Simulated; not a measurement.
# ClGe2H7Si: single point in a Gaussian basis, by script

Wanted for ClGe2H7Si: a single point in a Gaussian basis.

All numbers are computed with an electronic-structure code through its Python package. Level of theory: Hartree-Fock/def2-SVPD.

## 1. The structure

Bond lengths: Si1–Ge2 2.312 Å, Ge2–Cl3 2.165 Å, Ge2–Ge4 2.393 Å, Si1–H5 1.470 Å, Si1–H6 1.470 Å, Si1–H7 1.470 Å, Ge2–H8 1.550 Å, Ge4–H9 1.550 Å, Ge4–H10 1.550 Å, Ge4–H11 1.550 Å. Angles (14 of 18 angles, heavy atoms first): Si1–Ge2–Cl3 109.4°, Si1–Ge2–Ge4 109.1°, Cl3–Ge2–Ge4 109.4°, Si1–Ge2–H8 109.6°, Cl3–Ge2–H8 109.7°, Ge4–Ge2–H8 109.6°, Ge2–Si1–H5 109.3°, Ge2–Si1–H6 109.3°, Ge2–Si1–H7 109.4°, Ge2–Ge4–H9 109.3°, Ge2–Ge4–H10 109.2°, Ge2–Ge4–H11 109.4°, H5–Si1–H6 109.5°, H5–Si1–H7 109.7°.

No structure file is read: the coordinates are typed or built in the script.

## 2. Script

run_energy.py

```python
"""Electronic structure of the ClGe2H7Si molecule."""

import dft
import numpy as np

BASIS = "def2-SVPD"
XC = "hf"

molecule = (
    dft.Crystal.molecule()
    .atom("Si", (-1.8538, -0.5269, 0.3098))
    .atom("Ge", (-0.0993, 0.9525, 0.0282))
    .atom("Cl", (-0.4309, 2.1313, -1.7571))
    .atom("Ge", (1.9375, -0.2819, -0.1996))
    .atom("H", (-1.6236, -1.331, 1.519))
    .atom("H", (-1.9347, -1.4125, -0.8611))
    .atom("H", (-3.11, 0.2249, 0.4472))
    .atom("H", (-0.0051, 1.8878, 1.2605))
    .atom("H", (2.1682, -1.1305, 1.0768))
    .atom("H", (1.8331, -1.217, -1.4313))
    .atom("H", (3.1184, 0.7032, -0.3925))
)

job = molecule.calculation().basis(gaussian=BASIS).functional(XC).forces()
trace = []
result = job.session().plan().execute(on_event=trace.append)
report = result.report
for event in trace:
    if event["event"] == "mean_field_evaluation" and event["data"]["evaluation"] <= 25:
        print("pass {evaluation:3d}  E = {energy_ev:.6f} eV  gradient {gradient_ev:.1e}".format(**event["data"]))

for key in ("converged", "free_energy_ev", "reference_energy_ev", "n_frozen", "n_occupied", "n_virtual"):
    print(f"{key:22s} {report[key]}")

symbols = [site.symbol for site in molecule.cartesian_sites]
print("forces (eV/A)")
for symbol, f in zip(symbols, report["forces_ev_ang"]):
    print(f"  {symbol:2s} {f[0]:9.4f} {f[1]:9.4f} {f[2]:9.4f}")

charges = report["charge_distribution"]
print("dipole moment", round(4.803205 * float(np.linalg.norm(charges["dipole_moment_e_ang"])), 3), "D")
print("Mulliken:", [(s, round(q, 3)) for s, q in zip(symbols, charges["mulliken_charges_e"])])
```

## 3. Launch

On the command line:

```console
$ python run_energy.py
```

Log:

```text
pass   1  E = -133402.915046 eV  gradient 1.9e+01
pass   2  E = -133402.950648 eV  gradient 1.9e+01
pass   3  E = -133404.493162 eV  gradient 8.5e+00
pass   4  E = -133404.696322 eV  gradient 3.2e+00
pass   5  E = -133404.731462 eV  gradient 6.8e-01
pass   6  E = -133404.731655 eV  gradient 6.7e-01
pass   7  E = -133404.732396 eV  gradient 6.9e-01
pass   8  E = -133404.733999 eV  gradient 1.4e-01
pass   9  E = -133404.734139 eV  gradient 1.1e-04
pass  10  E = -133404.734141 eV  gradient 3.6e-03
pass  11  E = -133404.734142 eV  gradient 2.0e-05
pass  12  E = -133404.734142 eV  gradient 5.2e-05
converged              True
free_energy_ev         -133404.73414152284
reference_energy_ev    -133404.73414152284
n_frozen               0
n_occupied             [51, 51]
n_virtual              [132, 132]
forces (eV/A)
  Si   -1.0308   -0.4292   -0.0615
  Ge    0.4796    0.5034    0.9295
  Cl   -0.0821    0.3859   -0.4228
  Ge    0.9788   -0.2487   -0.2917
  H     0.0908   -0.1344    0.2313
  H    -0.0182   -0.1813   -0.1703
  H    -0.2625    0.0422    0.0495
  H    -0.0179    0.0530   -0.3487
  H    -0.0501    0.1391   -0.2135
  H     0.0559    0.1416    0.2560
  H    -0.1435   -0.2717    0.0423
dipole moment 2.155 D
Mulliken: [('Si', -0.032), ('Ge', 0.752), ('Cl', -0.669), ('Ge', 0.235), ('H', 0.01), ('H', 0.006), ('H', -0.01), ('H', -0.083), ('H', -0.065), ('H', -0.069), ('H', -0.075)]
```

Wall time 15 s (1 thread of Intel Xeon Platinum 8375C at 2.90GHz (Ice Lake), shared host); peak memory 0.63 GiB.

Lines on the test bed's own set-up are left out of the output.

## 4. What the engine kept of the run

From the engine's report, whether the script printed it or not:

```
             item          value
SCF cycles in all             12
         orbitals            183
total energy (eV)  -133404.73414
```

## 5. The same input on the command line

The engine's input of that run, saved to a file, gives the whole log.

input.yaml

```yaml
crystal:
  periodic: [false, false, false]
  atoms:
    - { symbol: Si, position_ang: [-1.8538, -0.5269, 0.3098] }
    - { symbol: Ge, position_ang: [-0.0993, 0.9525, 0.0282] }
    - { symbol: Cl, position_ang: [-0.4309, 2.1313, -1.7571] }
    - { symbol: Ge, position_ang: [1.9375, -0.2819, -0.1996] }
    - { symbol: H, position_ang: [-1.6236, -1.331, 1.519] }
    - { symbol: H, position_ang: [-1.9347, -1.4125, -0.8611] }
    - { symbol: H, position_ang: [-3.11, 0.2249, 0.4472] }
    - { symbol: H, position_ang: [-0.0051, 1.8878, 1.2605] }
    - { symbol: H, position_ang: [2.1682, -1.1305, 1.0768] }
    - { symbol: H, position_ang: [1.8331, -1.217, -1.4313] }
    - { symbol: H, position_ang: [3.1184, 0.7032, -0.3925] }
basis:
  gaussian: { orbitals: def2-SVPD }
hamiltonian:
  xc: hf
output:
  forces: true
```

On the command line:

```console
$ dft run input.yaml --threads 1 --pin off --max-ram 4096MiB --backend cpu --events-out ev --progress --plain --runs-dir out
```

Log, cut to the lines that bear on the results:

```text
Warning: RAYON_NUM_THREADS=1 ignored (pool sized by the plan → 1); use --threads N
[...]
Functional definition: HF
[...]
1760 factors; integrals over basis functions are off by at most 1.4e-3 eV
[...]
mean field -133404.73414152 eV, -4902.5335547244 hartree, gradient 5.2e-5 eV, S^2 0.000000; 0 other end points of the search recorded, 0 dependent functions left out
[...]
reference -133404.73414152 eV, -4902.5335547244 hartree; 51, 51 occupied and 132, 132 virtual orbitals, 1760 factors
Total energy: -133404.73414152 eV, -4902.5335547244 hartree
Atom 0 at    -1.853800    -0.526900     0.309800 Å, force    -1.030795    -0.429191    -0.061543 eV/Å
Atom 1 at    -0.099300     0.952500     0.028200 Å, force     0.479630     0.503355     0.929514 eV/Å
Atom 2 at    -0.430900     2.131300    -1.757100 Å, force    -0.082132     0.385900    -0.422792 eV/Å
Atom 3 at     1.937500    -0.281900    -0.199600 Å, force     0.978808    -0.248653    -0.291659 eV/Å
Atom 4 at    -1.623600    -1.331000     1.519000 Å, force     0.090758    -0.134362     0.231250 eV/Å
Atom 5 at    -1.934700    -1.412500    -0.861100 Å, force    -0.018159    -0.181295    -0.170322 eV/Å
Atom 6 at    -3.110000     0.224900     0.447200 Å, force    -0.262453     0.042249     0.049464 eV/Å
Atom 7 at    -0.005100     1.887800     1.260500 Å, force    -0.017930     0.053023    -0.348651 eV/Å
Atom 8 at     2.168200    -1.130500     1.076800 Å, force    -0.050088     0.139096    -0.213545 eV/Å
Atom 9 at     1.833100    -1.217000    -1.431300 Å, force     0.055886     0.141591     0.255959 eV/Å
Atom 10 at     3.118400     0.703200    -0.392500 Å, force    -0.143525    -0.271713     0.042325 eV/Å
Dipole moment:     0.042514    -0.285619     0.343379 e Å
```

Wall time 14 s (1 thread of Intel Xeon Platinum 8375C at 2.90GHz (Ice Lake), shared host); peak memory 0.56 GiB.

Script and command line differ by 0.000 meV in the energy.

## 6. What came out

```
     quantity            value
 total energy  -133404.7341 eV
largest force       1.161 eV/Å
dipole moment           2.15 D
```

In words: Forces reach 1.16 eV/Å, so the atoms aren't at rest. Caveats:
- The geometry is a force-field or estimated start, not a minimum of this method, and the basis set is short of its limit.
- Mulliken charges are unreliable in a basis with diffuse functions.
- Early passes use coarser integrals and grids, so their energies can't be compared with the last.
